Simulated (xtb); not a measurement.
# GFN2-xTB run of NbNH3ClO2 (SMILES [NH]=[Nb]([OH])([OH])[Cl])

Aim: the adiabatic electron affinity of NbNH3ClO2 at GFN2-xTB, from 2 runs. 

The calculation is run with xtb 6.7.1.

5 further runs of the same task are left out: 5 set aside as unsound or not needed.

**1. The molecule**

NbNH3ClO2: 8 atoms, total charge 0, spin state singlet. As SMILES, `[NH]=[Nb]([OH])([OH])[Cl]`. The shape comes from a force field and isn't a relaxed structure. This is one conformer, not always the lowest. The run starts from this shape.

Bond lengths: N1–Nb2 1.837 Å, Nb2–O3 2.006 Å, Nb2–O4 1.989 Å, Nb2–Cl5 2.412 Å, N1–H6 1.084 Å, O3–H7 1.030 Å, O4–H8 0.959 Å. Angles: N1–Nb2–O3 108.5°, N1–Nb2–O4 111.7°, N1–Nb2–Cl5 109.8°, O3–Nb2–O4 109.0°, O3–Nb2–Cl5 110.3°, O4–Nb2–Cl5 107.6°, Nb2–N1–H6 122.4°, Nb2–O3–H7 105.6°, Nb2–O4–H8 107.4°.

**2. A structure relaxation at GFN2-xTB**

Input file struc.xyz:

```xyz
8
start
N     -1.29440     1.49980     0.18000
Nb    -0.00420     0.20250     0.01120
O      0.74420    -0.19030     1.82990
O     -0.74360    -1.47510    -0.75970
Cl     1.74230     0.97600    -1.46110
H     -1.84470     1.88550    -0.67120
H      1.50680    -0.86560     1.67640
H     -0.01430    -2.08980    -0.86130
```

Launch:

```
$ xtb struc.xyz --chrg 0 --json --gfn2 --opt | tee out.txt
```

Log:

```text
* xtb version 6.7.1
[...]
          :  # basis functions                  35          :
[...]
          :  # electrons                        32          :
[...]
          :  Hamiltonian                  GFN2-xTB          :
[...]
          :  net charge                          0          :
          :  unpaired electrons                  0          :
[...]
   *** convergence criteria satisfied after 47 iterations ***
[...]
   *** GEOMETRY OPTIMIZATION CONVERGED AFTER 27 ITERATIONS ***
[...]
   *** convergence criteria satisfied after 3 iterations ***
[...]
         ::                     SUMMARY                     ::
         :::::::::::::::::::::::::::::::::::::::::::::::::::::
         :: total energy             -19.058115144744 Eh    ::
         :: gradient norm              0.000862796328 Eh/a0 ::
         :: HOMO-LUMO gap              3.569976309702 eV    ::
         ::.................................................::
         :: SCC energy               -19.161202685517 Eh    ::
         :: -> isotropic ES            0.074891538142 Eh    ::
         :: -> anisotropic ES          0.000350029716 Eh    ::
         :: -> anisotropic XC         -0.006025542808 Eh    ::
         :: -> dispersion             -0.005378942839 Eh    ::
         :: repulsion energy           0.103087540773 Eh    ::
         :: add. restraining           0.000000000000 Eh    ::
         :: total charge               0.000000000000 e     ::
         :::::::::::::::::::::::::::::::::::::::::::::::::::::
[...]
        16        2.0000           -0.3983201             -10.8388 (HOMO)
        17                         -0.2671259              -7.2689 (LUMO)
[...]
     #   Z          covCN         q      C6AA      α(0)
     1   7 N        1.644    -0.300    28.349     7.852
     2  41 Nb       3.027     0.402   355.883    39.879
     3   8 O        1.539    -0.435    21.627     6.273
     4   8 O        1.539    -0.435    21.629     6.274
     5  17 Cl       0.767    -0.106   102.282    15.470
     6   1 H        0.861     0.226     0.982     1.552
     7   1 H        0.808     0.324     0.652     1.268
     8   1 H        0.808     0.324     0.652     1.268
[...]
     #   Z sym  total        # sym  WBO       # sym  WBO       # sym  WBO
 ---------------------------------------------------------------------------
     1   7 N    3.497 --     2 Nb   2.365     6 H    0.874
     2  41 Nb   6.347 --     1 N    2.365     4 O    1.282     3 O    1.282
                             5 Cl   1.263
     3   8 O    2.332 --     2 Nb   1.282     7 H    0.843
     4   8 O    2.332 --     2 Nb   1.282     8 H    0.843
     5  17 Cl   1.520 --     2 Nb   1.263
     6   1 H    0.949 --     1 N    0.874
     7   1 H    0.895 --     3 O    0.843
     8   1 H    0.895 --     4 O    0.843
 ---------------------------------------------------------------------------
[...]
molecular dipole:
                 x           y           z       tot (Debye)
 q only:       -0.722      -0.129       0.447
   full:        0.037      -1.244       0.665       3.587
molecular quadrupole (traceless):
[...]
          | TOTAL ENERGY              -19.058115144744 Eh   |
          | GRADIENT NORM               0.000862796328 Eh/α |
          | HOMO-LUMO GAP               3.569976309702 eV   |
           -------------------------------------------------
[...]
```

Standard error:

```text
normal termination of xtb
```

Wall time 0.13 s (1 thread of Intel Xeon 6975P-C (Granite Rapids), shared host).

Steps, from the record of the run:

```
step  energy from the first frame kept (eV)
   0                                 0.0000
   2                                -0.9182
   4                                -1.1522
   6                                -1.2817
   8                                -1.3617
  10                                -1.4166
  12                                -1.4493
  14                                -1.5127
  16                                -1.5781
  18                                -1.6544
  20                                -1.6574
  22                                -1.7043
  24                                -1.7050
  26                                -1.7053
```

After the run. Bond lengths: N1–Nb2 1.770 Å, Nb2–O3 1.813 Å, Nb2–O4 1.813 Å, Nb2–Cl5 2.243 Å, N1–H6 1.017 Å, O3–H7 0.960 Å, O4–H8 0.960 Å. Angles: N1–Nb2–O3 108.8°, N1–Nb2–O4 109.1°, N1–Nb2–Cl5 102.0°, O3–Nb2–O4 124.6°, O3–Nb2–Cl5 105.2°, O4–Nb2–Cl5 104.7°, Nb2–N1–H6 177.0°, Nb2–O3–H7 163.7°, Nb2–O4–H8 163.8°.

**3. The doublet anion: a geometry optimisation at GFN2-xTB**

Input file detailed.inp:

```
$opt
   maxdispl=0.1
$end
```

Input file struc.tmol:

```
$coord
     -2.008761862942      2.160306559780     -0.139444780462  n
      0.444178235867     -0.113627342148     -0.177292215286  nb
      1.914534449190     -0.202062745328      2.916359526077  o
     -0.614034378853     -2.875747421933     -1.907058692641  o
      3.301704918507      1.717033502727     -2.716411384283  cl
     -3.465035837184      3.410305589163     -0.048352422351  h
      2.233210303942     -0.071917307125      4.696959636184  h
     -1.631753942175     -4.132007113966     -2.730206384993  h
$end
```

Launch:

```
$ xtb struc.tmol --chrg -1 -u 1 --opt vtight --input detailed.inp > run.log 2> xtb.err
```

Log (excerpt; [...] marks lines left out):

```text
* xtb version 6.7.1
[...]
          :  # basis functions                  35          :
[...]
          :  # electrons                        33          :
[...]
          :  Hamiltonian                  GFN2-xTB          :
[...]
          :  net charge                         -1          :
          :  unpaired electrons                  1          :
[...]
   *** convergence criteria satisfied after 38 iterations ***
[...]
   *** GEOMETRY OPTIMIZATION CONVERGED AFTER 46 ITERATIONS ***
[...]
   *** convergence criteria satisfied after 3 iterations ***
[...]
         ::                     SUMMARY                     ::
         :::::::::::::::::::::::::::::::::::::::::::::::::::::
         :: total energy             -19.283189257909 Eh    ::
         :: gradient norm              0.000055730146 Eh/a0 ::
         :: HOMO-LUMO gap              1.962304892870 eV    ::
         ::.................................................::
         :: SCC energy               -19.369878224713 Eh    ::
         :: -> isotropic ES            0.219225475135 Eh    ::
         :: -> anisotropic ES         -0.006487270672 Eh    ::
         :: -> anisotropic XC         -0.008321234618 Eh    ::
         :: -> dispersion             -0.005772331075 Eh    ::
         :: repulsion energy           0.086688966804 Eh    ::
         :: add. restraining           0.000000000000 Eh    ::
         :: total charge              -1.000000000000 e     ::
         :::::::::::::::::::::::::::::::::::::::::::::::::::::
[...]
        17        1.0000           -0.1633934              -4.4462 (HOMO)
        18                         -0.0912801              -2.4839 (LUMO)
[...]
molecular dipole:
                 x           y           z       tot (Debye)
 q only:       -2.550       0.628       1.011
   full:       -1.921       0.173       0.926       5.437
molecular quadrupole (traceless):
[...]
          | TOTAL ENERGY              -19.283189257909 Eh   |
          | GRADIENT NORM               0.000055730146 Eh/α |
          | HOMO-LUMO GAP               1.962304892870 eV   |
           -------------------------------------------------
[...]
```

Standard error:

```text
normal termination of xtb
```

Wall time 0.19 s (1 thread of Intel Xeon 6975P-C (Granite Rapids), shared host).

The path in brief:

```
step  energy from the first frame kept (eV)
   0                                 0.0000
   2                                -0.6872
   4                                -1.0134
   6                                -1.2256
   8                                -1.3002
  10                                -1.3504
  12                                -1.4610
  14                                -1.4949
  16                                -1.5116
  18                                -1.5564
  20                                -1.5777
  22                                -1.7252
  24                                -1.7710
  26                                -1.7890
  28                                -1.8054
  30                                -1.8153
  32                                -1.8227
  34                                -1.8272
  36                                -1.8291
  38                                -1.8293
  40                                -1.8294
  42                                -1.8294
  44                                -1.8294
  45                                -1.8294
```

After the run. Bond lengths: N1–Nb2 1.783 Å, Nb2–O3 1.921 Å, Nb2–O4 1.922 Å, Nb2–Cl5 2.415 Å, N1–H6 1.018 Å, O3–H7 0.961 Å, O4–H8 0.961 Å. Angles: N1–Nb2–O3 98.4°, N1–Nb2–O4 98.4°, N1–Nb2–Cl5 159.3°, O3–Nb2–O4 158.0°, O3–Nb2–Cl5 84.6°, O4–Nb2–Cl5 84.6°, Nb2–N1–H6 171.4°, Nb2–O3–H7 136.5°, Nb2–O4–H8 136.4°.

**4. Summary of results**

Level: GFN2-xTB.

| quantity | value |
| --- | --- |
| run 1, GFN2-xTB: total energy at the end | -19.05812 Eh |
| run 1, GFN2-xTB: dipole moment | 3.59 D |
| run 1, GFN2-xTB: HOMO energy | -10.84 eV |
| run 1, GFN2-xTB: LUMO energy | -7.27 eV |
| run 1, GFN2-xTB: HOMO–LUMO gap | 3.57 eV |
| run 1, GFN2-xTB: dispersion energy | -14.12 kJ/mol |
| run 1, GFN2-xTB: mean polarisability (D4 model) | 79.8 bohr³ |
| doublet anion: total energy at the end | -19.28319 Eh |
| doublet anion: HOMO energy (partly filled) | -4.45 eV |
| doublet anion: LUMO energy | -2.48 eV |
| doublet anion: dispersion energy | -15.16 kJ/mol |
| doublet anion: mean polarisability (D4 model) | 82.8 bohr³ |
| adiabatic electron affinity (to the doublet anion, no zero-point term) | 6.125 eV |

**Reading.** xTB total energies overstate such differences by several eV unless an empirical shift is taken off; none is applied here. The adiabatic electron affinity (to the doublet anion, no zero-point term) is 6.12 eV (141 kcal/mol). The optimisation (run 1, GFN2-xTB) took 27 steps and changed the energy by -1.705 eV. Mulliken charges (run 1, GFN2-xTB) run from -0.44 on O4 to +0.40 on Nb2. The optimisation (doublet anion) took 46 steps and changed the energy by -1.829 eV. Mulliken charges (doublet anion) run from -0.56 on O4 to +0.36 on Nb2.
